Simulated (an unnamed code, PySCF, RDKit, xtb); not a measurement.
**Isomers of BSi4NH12, a sample narrowed down**

A sample of isomers of BSi4NH12 is drawn. Aim: find which of them has the lowest free energy at 298.15 K, then its properties. The sample is small against all isomers, and the most stable one of this formula need not be in it. One structure proposed beforehand is put among the starts (marked given), to see whether the search confirms or beats it.

The funnel: GFN2-xTB relaxations, single points with a density functional, relaxations at PBE0-D4/def2-SVP, harmonic vibrations (at GFN2-xTB), and a last energy at a higher level. All values are calculated.

3 further runs of the same task are left out: 3 set aside as unsound or not needed.

### Step 1. Candidates

Isomers were drawn by moving bonds and hydrogen atoms under normal valences; this is a sample, not all of them. O–O, O–halogen and N–halogen bonds and N–N–N chains are not drawn. That gives 12 candidates.

| label | SMILES | spin |
| --- | --- | --- |
| c212 | B[SiH2][Si@@H]([SiH3])N[SiH3] | singlet |
| c244 | B[SiH2][SiH2][Si@H](N)[SiH3] | singlet |
| c249 | B[SiH2][SiH2]N[SiH2][SiH3] | singlet |
| c317 | B[SiH2][SiH2][SiH2][SiH2]N | singlet |
| c410 | B[Si@H]([SiH2]N)[SiH2][SiH3] | singlet |
| c417 | B[Si@H]([SiH3])N[SiH2][SiH3] | singlet |
| c701 | BN([SiH3])[SiH2][SiH2][SiH3] | singlet |
| c821 | BN([SiH2][SiH3])[SiH2][SiH3] | singlet |
| c833 | BN[SiH2][SiH2][SiH2][SiH3] | singlet |
| c867 | B[SiH2][SiH2][SiH2]N[SiH3] | singlet |
| c933 | B[Si@H](N)[SiH2][SiH2][SiH3] | singlet |
| c965 | BN[Si@H]([SiH3])[SiH2][SiH3] | singlet |

Candidates are built by distance geometry, with a force field where one applies, in up to four conformers (letters a to d).

### Step 2. Search with GFN2-xTB

All 80 starts are relaxed the same way. One of them, c706a (drawn by moving bonds of c833d, generation 1, embedded by distance geometry and UFF), in full:

Input file start.xyz:

```xyz
18
c706a
B      0.597691     0.989137     0.091419
N     -0.157803     0.545596    -1.211197
Si    -2.039795     0.637093     2.291671
Si    -0.361577     1.979270     1.437793
Si     0.270857    -1.198364    -1.486011
Si    -0.657227    -2.436281     0.081449
H     -2.868415     0.192276     1.178520
H     -1.375758    -0.500349     2.951842
H     -2.766343     1.403578     3.268475
H     -0.968430     3.149445     0.893299
H      0.558728     2.296595     2.520989
H      1.758722     0.918695     0.150861
H      0.267870     1.084698    -1.991471
H      1.694752    -1.416461    -1.434810
H     -0.258408    -1.535182    -2.789626
H     -0.137250    -2.198976     1.402158
H     -2.098454    -2.251601     0.077202
H     -0.461095    -3.894222    -0.228106
```

Launch:

```
$ xtb start.xyz --gfn 2 --opt
```

What it wrote, cut to the lines that bear on the results:

```text
* xtb version 6.7.1
[...]
          :  # basis functions                  60          :
[...]
          :  # electrons                        36          :
[...]
          :  Hamiltonian                  GFN2-xTB          :
[...]
          :  net charge                          0          :
          :  unpaired electrons                  0          :
[...]
   *** convergence criteria satisfied after 16 iterations ***
[...]
   *** GEOMETRY OPTIMIZATION CONVERGED AFTER 88 ITERATIONS ***
[...]
   *** convergence criteria satisfied after 3 iterations ***
[...]
         ::                     SUMMARY                     ::
         :::::::::::::::::::::::::::::::::::::::::::::::::::::
         :: total energy             -17.206249923578 Eh    ::
         :: gradient norm              0.000558463146 Eh/a0 ::
         :: HOMO-LUMO gap              2.990149984151 eV    ::
         ::.................................................::
         :: SCC energy               -17.378946811165 Eh    ::
         :: -> isotropic ES            0.059544336057 Eh    ::
         :: -> anisotropic ES          0.005022865806 Eh    ::
         :: -> anisotropic XC          0.008537159194 Eh    ::
         :: -> dispersion             -0.014570593596 Eh    ::
         :: repulsion energy           0.172696887588 Eh    ::
         :: add. restraining           0.000000000000 Eh    ::
         :: total charge              -0.000000000000 e     ::
         :::::::::::::::::::::::::::::::::::::::::::::::::::::
[...]
        18        2.0000           -0.3431088              -9.3365 (HOMO)
        19                         -0.2332228              -6.3463 (LUMO)
[...]
          | TOTAL ENERGY              -17.206249923578 Eh   |
          | GRADIENT NORM               0.000558463146 Eh/α |
          | HOMO-LUMO GAP               2.990149984151 eV   |
           -------------------------------------------------
[...]
```

### Step 3. The minima found

80 of the 80 relaxations converged; 5 ended on a minimum already found. 75 distinct structures remain, the lowest 22 here:

| label | start | SMILES after | spin | energy (kcal/mol) |
| --- | --- | --- | --- | --- |
| c701b | drawn | BN([SiH3])[SiH2][SiH2][SiH3] | singlet | 0.0 |
| c701a | drawn | BN([SiH3])[SiH2][SiH2][SiH3] | singlet | 0.1 |
| c701d | drawn | BN([SiH3])[SiH2][SiH2][SiH3] | singlet | 0.2 |
| c165a | drawn | BN([SiH3])[SiH]([SiH3])[SiH3] | singlet | 0.3 |
| c701c | drawn | BN([SiH3])[SiH2][SiH2][SiH3] | singlet | 0.5 |
| c821c | drawn | BN([SiH2][SiH3])[SiH2][SiH3] | singlet | 0.6 |
| c821d | drawn | BN([SiH2][SiH3])[SiH2][SiH3] | singlet | 0.6 |
| c821b | drawn | BN([SiH2][SiH3])[SiH2][SiH3] | singlet | 0.6 |
| c821a | given | BN([SiH2][SiH3])[SiH2][SiH3] | singlet | 0.6 |
| c569b | drawn | [SiH3]BN([SiH3])[SiH2][SiH3] | singlet | 2.4 |
| c569a | drawn | [SiH3]BN([SiH3])[SiH2][SiH3] | singlet | 2.5 |
| c250a | drawn | [SiH3][SiH2]BN([SiH3])[SiH3] | singlet | 3.1 |
| c250b | drawn | [SiH3][SiH2]BN([SiH3])[SiH3] | singlet | 3.2 |
| c833d | drawn | BN[SiH2][SiH2][SiH2][SiH3] | singlet | 23.9 |
| c587b | drawn | BN[SiH2][SiH]([SiH3])[SiH3] | singlet | 24.2 |
| c965d | drawn | BN[Si@H]([SiH3])[SiH2][SiH3] | singlet | 24.6 |
| c833b | drawn | BN[SiH2][SiH2][SiH2][SiH3] | singlet | 24.9 |
| c440b | drawn | [SiH3]BN[SiH2][SiH2][SiH3] | singlet | 24.9 |
| c965a | drawn | BN[Si@H]([SiH3])[SiH2][SiH3] | singlet | 25.1 |
| c965b | drawn | BN[Si@H]([SiH3])[SiH2][SiH3] | singlet | 25.1 |
| c057a | drawn | [SiH3]BN[SiH]([SiH3])[SiH3] | singlet | 25.4 |
| c440a | drawn | [SiH3]BN[SiH2][SiH2][SiH3] | singlet | 25.6 |

### Step 4. Screening with a density functional

A choice of the minima (the low ones first, few conformers of a pattern, up to a cap) and the lowest that fell apart get a single point at r2SCAN-D4/def2-SVP on the tight-binding geometry, and one at HF/STO-3G for comparison. The lowest singlets are also tried as triplets at the same geometry (label ending in t). Within 30 kcal/mol but not screened, among others: c701d, c701c, c821b, c587b, c965d, c833b, c440b, c965a, c965b, c057a and 10 more. The first, c821a:

Input file input.yaml:

```yaml
crystal:
  periodic: [false, false, false]
  atoms:
    - {symbol: B, position_ang: [-0.121460, -0.103181, -1.948170]}
    - {symbol: "N", position_ang: [-0.512097, -0.238311, -0.611763]}
    - {symbol: Si, position_ang: [-0.794243, -1.830855, 0.103164]}
    - {symbol: Si, position_ang: [1.026454, -2.391496, 1.404697]}
    - {symbol: Si, position_ang: [-0.756174, 1.163113, 0.431519]}
    - {symbol: Si, position_ang: [0.368214, 3.030027, -0.306299]}
    - {symbol: H, position_ang: [0.024359, -1.056942, -2.615161]}
    - {symbol: H, position_ang: [0.055451, 0.967583, -2.400884]}
    - {symbol: H, position_ang: [-2.062151, -1.692617, 0.840420]}
    - {symbol: H, position_ang: [-1.077226, -2.744185, -1.009299]}
    - {symbol: H, position_ang: [0.772189, -2.209294, 2.839763]}
    - {symbol: H, position_ang: [2.239964, -1.615097, 1.115577]}
    - {symbol: H, position_ang: [1.401648, -3.802380, 1.251696]}
    - {symbol: H, position_ang: [-0.300547, 0.693418, 1.756304]}
    - {symbol: H, position_ang: [-2.218326, 1.314292, 0.545242]}
    - {symbol: H, position_ang: [1.722303, 2.776172, -0.808669]}
    - {symbol: H, position_ang: [-0.336524, 3.783105, -1.348727]}
    - {symbol: H, position_ang: [0.530567, 3.968148, 0.812389]}
basis:
  gaussian: {orbitals: def2-SVP}
hamiltonian: {xc: {name: r2SCAN}, dispersion: d4}
scf: {lower_state_search: "off"}
output: {orbitals: {seedname: orbitals}}
```

Launch:

```
$ dft run input.yaml --threads 2 --pin off --max-ram 6090MiB --events-out events.jsonl --progress --plain --runs-dir runs
```

What it wrote, cut to the lines that bear on the results:

```text
Warning: RAYON_NUM_THREADS=2 ignored (pool sized by the plan → 2); use --threads N
Functional definition: r2SCAN
  name "r2SCAN"
[...]
1806 factors; their error is unknown
[...]
mean field -33857.32379649 eV, -1244.2337002026 hartree, gradient 5.9e-6 eV, S^2 0.000000; 0 other end points of the search recorded, 0 dependent functions left out
reference -33857.32381141 eV, -1244.2337007512 hartree; 40, 40 occupied and 120, 120 virtual orbitals, 1806 factors
Total energy: -33857.46503783 eV, -1244.2388907260 hartree
Checks for a lower state left out: stability, starts, cluster_reference, orbital_swaps, neighbouring_geometries, increment
```

Run time: 4.5 s. Hardware: 2 threads of Arm Neoverse V2, shared host; peak memory 0.22 GiB.

Relative energies in kcal/mol, each column from its lowest structure that stays in one piece:

| label | SMILES | spin | GFN2-xTB | HF/STO-3G | r2SCAN-D4/def2-SVP |
| --- | --- | --- | --- | --- | --- |
| c701b | BN([SiH3])[SiH2][SiH2][SiH3] | singlet | 0.0 | 0.0 | 0.0 |
| c701a | BN([SiH3])[SiH2][SiH2][SiH3] | singlet | 0.1 | 0.0 | 0.9 |
| c165a | BN([SiH3])[SiH]([SiH3])[SiH3] | singlet | 0.3 | 1.3 | 1.7 |
| c821c | BN([SiH2][SiH3])[SiH2][SiH3] | singlet | 0.6 | 1.7 | 3.1 |
| c821a | BN([SiH2][SiH3])[SiH2][SiH3] | singlet | 0.6 | 0.7 | 3.5 |
| c833d | BN[SiH2][SiH2][SiH2][SiH3] | singlet | 23.9 | 4.3 | 3.5 |
| c821d | BN([SiH2][SiH3])[SiH2][SiH3] | singlet | 0.6 | 1.1 | 3.6 |
| c250b | [SiH3][SiH2]BN([SiH3])[SiH3] | singlet | 3.2 | 8.3 | 3.8 |
| c250a | [SiH3][SiH2]BN([SiH3])[SiH3] | singlet | 3.1 | 8.6 | 3.8 |
| c569b | [SiH3]BN([SiH3])[SiH2][SiH3] | singlet | 2.4 | 10.5 | 7.1 |
| c569a | [SiH3]BN([SiH3])[SiH2][SiH3] | singlet | 2.5 | 10.6 | 7.9 |
| c165at | BN([SiH3])[SiH]([SiH3])[SiH3] | triplet | – | – | 114.3 |
| c701bt | BN([SiH3])[SiH2][SiH2][SiH3] | triplet | – | – | 118.9 |

Measured from c701b, GFN2-xTB misplaces c833d by 20 kcal/mol against r2SCAN-D4/def2-SVP, so minima dropped on its energies alone could hide the lowest isomer.

### Step 5. Relaxing the best candidates

5 candidates are relaxed at PBE0-D4/def2-SVP (chosen among the lowest in one piece). The first, c821a:

Input file input.yaml:

```yaml
basis:
  gaussian:
    orbitals: def2-SVP
crystal:
  periodic: [false, false, false]
  atoms:
    - symbol: B
      position_ang: [-0.121460, -0.103181, -1.948170]
    - symbol: "N"
      position_ang: [-0.512097, -0.238311, -0.611763]
    - symbol: Si
      position_ang: [-0.794243, -1.830855, 0.103164]
    - symbol: Si
      position_ang: [1.026454, -2.391496, 1.404697]
    - symbol: Si
      position_ang: [-0.756174, 1.163113, 0.431519]
    - symbol: Si
      position_ang: [0.368214, 3.030027, -0.306299]
    - symbol: H
      position_ang: [0.024359, -1.056942, -2.615161]
    - symbol: H
      position_ang: [0.055451, 0.967583, -2.400884]
    - symbol: H
      position_ang: [-2.062151, -1.692617, 0.840420]
    - symbol: H
      position_ang: [-1.077226, -2.744185, -1.009299]
    - symbol: H
      position_ang: [0.772189, -2.209294, 2.839763]
    - symbol: H
      position_ang: [2.239964, -1.615097, 1.115577]
    - symbol: H
      position_ang: [1.401648, -3.802380, 1.251696]
    - symbol: H
      position_ang: [-0.300547, 0.693418, 1.756304]
    - symbol: H
      position_ang: [-2.218326, 1.314292, 0.545242]
    - symbol: H
      position_ang: [1.722303, 2.776172, -0.808669]
    - symbol: H
      position_ang: [-0.336524, 3.783105, -1.348727]
    - symbol: H
      position_ang: [0.530567, 3.968148, 0.812389]
hamiltonian:
  xc: pbe0
  dispersion: d4
scf:
  lower_state_search: "off"
relax:
  f_tol: 0.006
```

Launch:

```
$ dft run input.yaml --threads 2 --pin off --max-ram 6090MiB --events-out events.jsonl --progress --plain --runs-dir runs
```

What it wrote, cut to the lines that bear on the results:

```text
Warning: RAYON_NUM_THREADS=2 ignored (pool sized by the plan → 2); use --threads N
[...]
Functional definition: PBE0
  name "PBE0"
[...]
1673 factors; integrals over basis functions are off by at most 6.2e-4 eV
[...]
mean field -33845.35996747 eV, -1243.7940375955 hartree, gradient 2.5e-6 eV, S^2 0.000000; 0 other end points of the search recorded, 0 dependent functions left out
[...]
Atom 14 at    -2.330351     1.377040     0.593527 Å, force     0.001740    -0.000227    -0.000153 eV/Å
Atom 15 at     1.588344     3.098977    -0.452070 Å, force    -0.002651     0.000487     0.000131 eV/Å
Atom 16 at    -0.457854     3.535487    -1.712956 Å, force     0.000603    -0.000967     0.002203 eV/Å
Atom 17 at    -0.240081     4.332541     0.572212 Å, force     0.000576    -0.000754    -0.001160 eV/Å
Dipole moment:    -0.097330    -0.045463     0.132760 e Å
Checks for a lower state left out: stability, starts, cluster_reference, orbital_swaps, neighbouring_geometries, increment
```

Wall time 3.2 min (2 threads of Arm Neoverse V2, shared host); peak memory 0.45 GiB.

Energy change by step (eV): 0.0000, -0.2304, -0.2566, -0.2600, -0.2677, -0.2713, -0.2752, -0.2744, -0.2775, -0.2790, -0.2792, -0.2813, -0.2834, -0.2857, -0.2869, -0.2891, -0.2922, -0.2948, -0.2949, -0.2975, -0.2988, -0.2998, -0.3006, -0.3011, -0.3016, -0.3017, -0.3020, -0.3021, -0.3023, -0.3023.

After the run. Some bond lengths: B1–N2 1.409 Å, N2–Si3 1.783 Å, Si3–Si4 2.345 Å, N2–Si5 1.778 Å, Si5–Si6 2.344 Å, B1–H7 1.214 Å, B1–H8 1.213 Å, Si3–H9 1.497 Å, Si3–H10 1.492 Å, Si4–H11 1.496 Å, Si4–H12 1.495 Å, Si4–H13 1.496 Å, Si5–H14 1.498 Å, Si5–H15 1.497 Å, Si6–H16 1.494 Å, Si6–H17 1.493 Å. Some angles: B1–N2–Si3 118.2°, B1–N2–Si5 122.5°, Si3–N2–Si5 119.2°, N2–Si3–Si4 108.7°, N2–Si5–Si6 111.5°, N2–B1–H7 119.7°, N2–B1–H8 120.7°, N2–Si3–H9 107.4°, N2–Si3–H10 109.8°, Si4–Si3–H9 110.1°.

### Step 6. Ranking at PBE0-D4/def2-SVP

| label | spin | r2SCAN-D4/def2-SVP (kcal/mol) | PBE0-D4/def2-SVP, relaxed (kcal/mol) | time |
| --- | --- | --- | --- | --- |
| c701b | singlet | 0.0 | 0.0 | 1.9 min |
| c701a | singlet | 0.9 | 0.2 | 2.5 min |
| c165a | singlet | 1.7 | 1.3 | 2.1 min |
| c821c | singlet | 3.1 | 2.7 | 72 s |
| c821a | singlet | 3.5 | 2.7 | 3.2 min |

c701b: Some bond lengths: B1–N2 1.412 Å, N2–Si3 1.770 Å, N2–Si4 1.784 Å, Si4–Si5 2.345 Å, Si5–Si6 2.346 Å, B1–H7 1.210 Å, B1–H8 1.216 Å, Si3–H9 1.488 Å, Si3–H10 1.494 Å, Si3–H11 1.494 Å, Si4–H12 1.498 Å, Si4–H13 1.494 Å, Si5–H14 1.498 Å, Si5–H15 1.496 Å, Si6–H16 1.496 Å, Si6–H17 1.495 Å. Some angles: B1–N2–Si3 122.3°, B1–N2–Si4 117.3°, Si3–N2–Si4 120.4°, N2–Si4–Si5 108.1°, Si4–Si5–Si6 105.2°, N2–B1–H7 121.0°, N2–B1–H8 118.9°, N2–Si3–H9 108.8°, N2–Si3–H10 109.8°, N2–Si3–H11 109.6°.

c701a: Some bond lengths: B1–N2 1.413 Å, N2–Si3 1.773 Å, N2–Si4 1.780 Å, Si4–Si5 2.353 Å, Si5–Si6 2.346 Å, B1–H7 1.211 Å, B1–H8 1.213 Å, Si3–H9 1.496 Å, Si3–H10 1.493 Å, Si3–H11 1.488 Å, Si4–H12 1.497 Å, Si4–H13 1.491 Å, Si5–H14 1.497 Å, Si5–H15 1.497 Å, Si6–H16 1.496 Å, Si6–H17 1.496 Å. Some angles: B1–N2–Si3 119.5°, B1–N2–Si4 121.6°, Si3–N2–Si4 118.9°, N2–Si4–Si5 107.5°, Si4–Si5–Si6 105.2°, N2–B1–H7 120.2°, N2–B1–H8 119.5°, N2–Si3–H9 107.3°, N2–Si3–H10 110.7°, N2–Si3–H11 110.2°.

c165a: Some bond lengths: B1–N2 1.410 Å, N2–Si3 1.773 Å, N2–Si4 1.788 Å, Si4–Si5 2.346 Å, Si4–Si6 2.348 Å, B1–H7 1.215 Å, B1–H8 1.211 Å, Si3–H9 1.495 Å, Si3–H10 1.494 Å, Si3–H11 1.488 Å, Si4–H12 1.500 Å, Si5–H13 1.495 Å, Si5–H14 1.497 Å, Si5–H15 1.493 Å, Si6–H16 1.496 Å, Si6–H17 1.496 Å. Some angles: B1–N2–Si3 121.6°, B1–N2–Si4 119.8°, Si3–N2–Si4 118.6°, N2–Si4–Si5 111.2°, N2–Si4–Si6 108.9°, Si5–Si4–Si6 111.1°, N2–B1–H7 119.7°, N2–B1–H8 120.5°, N2–Si3–H9 108.8°, N2–Si3–H10 110.0°.

c821c: Some bond lengths: B1–N2 1.412 Å, N2–Si3 1.776 Å, Si3–Si4 2.351 Å, N2–Si5 1.782 Å, Si5–Si6 2.346 Å, B1–H7 1.211 Å, B1–H8 1.215 Å, Si3–H9 1.491 Å, Si3–H10 1.497 Å, Si4–H11 1.496 Å, Si4–H12 1.495 Å, Si4–H13 1.496 Å, Si5–H14 1.497 Å, Si5–H15 1.492 Å, Si6–H16 1.496 Å, Si6–H17 1.495 Å. Some angles: B1–N2–Si3 122.1°, B1–N2–Si5 117.9°, Si3–N2–Si5 119.9°, N2–Si3–Si4 110.0°, N2–Si5–Si6 109.2°, N2–B1–H7 120.6°, N2–B1–H8 119.1°, N2–Si3–H9 108.4°, N2–Si3–H10 109.4°, Si4–Si3–H9 110.5°.

### Step 7. Are they minima? Harmonic frequencies

The lowest few in one piece go on as finalists. In this search the thermal terms come from GFN2-xTB at its own nearest minimum. The first, c821a:

Input file start.xyz:

```xyz
18
c821a
B      0.295912    -0.065358    -1.676739
N     -0.415434    -0.165007    -0.464086
Si    -0.834793    -1.790341     0.137155
Si     1.061291    -2.731691     1.145865
Si    -0.840169     1.258246     0.512630
Si     0.101561     3.216346    -0.365553
H      0.581712    -1.072289    -2.291318
H      0.627129     1.017205    -2.112727
H     -1.927175    -1.624999     1.147266
H     -1.340897    -2.631494    -0.986991
H      1.527793    -1.834939     2.248423
H      2.155200    -2.857672     0.134249
H      0.759736    -4.082441     1.712753
H     -0.349521     1.031892     1.910159
H     -2.330351     1.377040     0.593527
H      1.588344     3.098977    -0.452070
H     -0.457854     3.535487    -1.712956
H     -0.240081     4.332541     0.572212
```

Launch:

```
$ xtb start.xyz --gfn 2 --ohess tight
```

What it wrote, cut to the lines that bear on the results:

```text
[...]
         ::                     SUMMARY                     ::
         :::::::::::::::::::::::::::::::::::::::::::::::::::::
         :: total energy             -17.246530690753 Eh    ::
         :: gradient norm              0.000483358401 Eh/a0 ::
         :: HOMO-LUMO gap              4.092100067302 eV    ::
         ::.................................................::
         :: SCC energy               -17.415515824839 Eh    ::
         :: -> isotropic ES            0.074463265546 Eh    ::
         :: -> anisotropic ES          0.001349540005 Eh    ::
         :: -> anisotropic XC          0.004639415507 Eh    ::
         :: -> dispersion             -0.016780340807 Eh    ::
         :: repulsion energy           0.168985134086 Eh    ::
         :: add. restraining           0.000000000000 Eh    ::
         :: total charge               0.000000000000 e     ::
         :::::::::::::::::::::::::::::::::::::::::::::::::::::
[...]
          | TOTAL ENERGY              -17.246530690783 Eh   |
          | TOTAL ENTHALPY            -17.125163954213 Eh   |
          | TOTAL FREE ENERGY         -17.177854916811 Eh   |
          | GRADIENT NORM               0.000483404263 Eh/α |
[...]
```

### Step 8. Zero-point energy and free-energy terms

As xtb prints them, at 298.15 K, with its own treatment of low modes:

| label | SMILES | spin | lowest mode (cm⁻¹) | zero-point (kcal/mol) | G − E (kcal/mol) |
| --- | --- | --- | --- | --- | --- |
| c701b | BN([SiH3])[SiH2][SiH2][SiH3] | singlet | 19 | 67.2 | 42.9 |
| c701a | BN([SiH3])[SiH2][SiH2][SiH3] | singlet | 15 | 67.3 | 42.8 |
| c165a | BN([SiH3])[SiH]([SiH3])[SiH3] | singlet | 26 | 67.1 | 42.3 |
| c821c | BN([SiH2][SiH3])[SiH2][SiH3] | singlet | 9 | 67.2 | 42.6 |
| c821a | BN([SiH2][SiH3])[SiH2][SiH3] | singlet | 15 | 67.3 | 43.1 |

### Step 9. The final energy

Each finalist gets a single point at CCSD(T)/def2-SVP + MP2/def2-TZVPP - MP2/def2-SVP.

c701b, CCSD(T)/def2-SVP:

Input file input.yaml:

```yaml
crystal:
  periodic: [false, false, false]
  atoms:
    - symbol: B
      position_ang: [-1.286320, 0.748000, -1.228176]
    - symbol: N
      position_ang: [-1.218080, 0.229859, 0.083247]
    - symbol: Si
      position_ang: [-0.218629, 0.970177, 1.342888]
    - symbol: Si
      position_ang: [-2.185873, -1.225545, 0.438284]
    - symbol: Si
      position_ang: [-1.620948, -2.877286, -1.128180]
    - symbol: Si
      position_ang: [0.646849, -2.517099, -1.610145]
    - symbol: H
      position_ang: [-0.675399, 1.746169, -1.536687]
    - symbol: H
      position_ang: [-1.972479, 0.174608, -2.052787]
    - symbol: H
      position_ang: [0.451038, 2.173433, 0.777957]
    - symbol: H
      position_ang: [-1.073648, 1.351024, 2.507461]
    - symbol: H
      position_ang: [0.800367, -0.014080, 1.817119]
    - symbol: H
      position_ang: [-1.793194, -1.680411, 1.810090]
    - symbol: H
      position_ang: [-3.640808, -0.885941, 0.460117]
    - symbol: H
      position_ang: [-1.820059, -4.236567, -0.531980]
    - symbol: H
      position_ang: [-2.446690, -2.773946, -2.370833]
    - symbol: H
      position_ang: [1.408630, -2.412796, -0.326415]
    - symbol: H
      position_ang: [0.803450, -1.233122, -2.360494]
    - symbol: H
      position_ang: [1.224415, -3.627343, -2.427864]
basis:
  gaussian: {orbitals: def2-SVP}
correlation: {method: ccsd_t, frozen_orbitals: {Si: 5, "N": 1, B: 1, H: 0}}
```

Launch:

```
$ dft run input.yaml --threads 2 --pin off --max-ram 6090MiB --events-out events.jsonl --progress --plain --runs-dir runs
```

What it wrote, cut to the lines that bear on the results:

```text
Warning: RAYON_NUM_THREADS=2 ignored (pool sized by the plan → 2); use --threads N
Functional definition: HF
  name "HF"
[...]
1572 factors; integrals over basis functions are off by at most 1.2e-3 eV
[...]
mean field -33782.51541941 eV, -1241.4845430521 hartree, gradient 3.0e-6 eV, S^2 0.000000; 0 other end points of the search recorded, 0 dependent functions left out
22 core orbitals not correlated: weight in the atoms' cores, before any rotation towards them, 1.000 or more for the frozen orbitals, at most 0.000 for the correlated occupied ones
reference -33782.51541941 eV, -1241.4845430521 hartree; 18, 18 occupied and 120, 120 virtual orbitals, 1572 factors
second order -17.93253937 eV of doubles, -0.00000000 eV of singles
cycle   1  -19.82750233 eV  change    -1.9e0 eV  update   1.2e-1
[...]
cycle   9  -20.71969633 eV  change   -1.5e-5 eV  update   2.3e-5
perturbative correction -0.61067481 eV, -0.0224418852 hartree
Total energy: -33803.84579055 eV, -1242.2684197332 hartree
```

Wall time 48 s (2 threads of Arm Neoverse V2, shared host); peak memory 1.3 GiB.

(Part 1 of 2 ends here.)
